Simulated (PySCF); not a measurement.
# [PbI2]2+: shape, vibrations and bonding

Computed with PySCF 2.14.0. Level: PBE0, Pb def2-SVP with ECP60, I def2-SVP with ECP28; scalar-relativistic core potentials, no spin–orbit coupling.

### Step 1. Where the work starts

3 atoms, charge 2, spin multiplicity 1.

Bond lengths: Pb1–I2 2.697 Å, Pb1–I3 2.697 Å. Angles: I2–Pb1–I3 131.8°.

As a file:

| atom | x (Å) | y (Å) | z (Å) |
| --- | --- | --- | --- |
| Pb1 | 0.0000 | 0.0000 | 0.0000 |
| I2 | 2.4617 | 0.0000 | 1.1017 |
| I3 | -2.4617 | 0.0000 | 1.1017 |

Formal oxidation states: Pb +4.

### Step 2. SCF at the start, singlet

Contents of run.py (the lines that set the calculation):

```python
mol = gto.M(atom='''
Pb     0.00000     0.00000     0.00000
I      2.46170     0.00000     1.10170
I     -2.46170     0.00000     1.10170''',
    basis={'Pb': 'def2-SVP', 'I': 'def2-SVP'},
    ecp={'Pb': 'def2-SVP', 'I': 'def2-SVP'},
    charge=2, spin=0)
mf = dft.RKS(mol, xc='PBE0')
mf.grids.atom_grid = (50, 194)
mf = mf.density_fit()  # fitting sets: Pb def2-universal-JKFIT, I def2-universal-JKFIT
mf.conv_tol = 1e-08; mf.max_cycle = 55
mf.kernel(dm0)  # dm0: free metal ions and neutral atoms
```

The run is started by

```console
$ OMP_NUM_THREADS=2 python run.py
```

Q: Estimate wall time and peak memory on 2 threads of Arm Neoverse V1, shared host.

About 1.9 s, with a peak of 0.3 GiB.
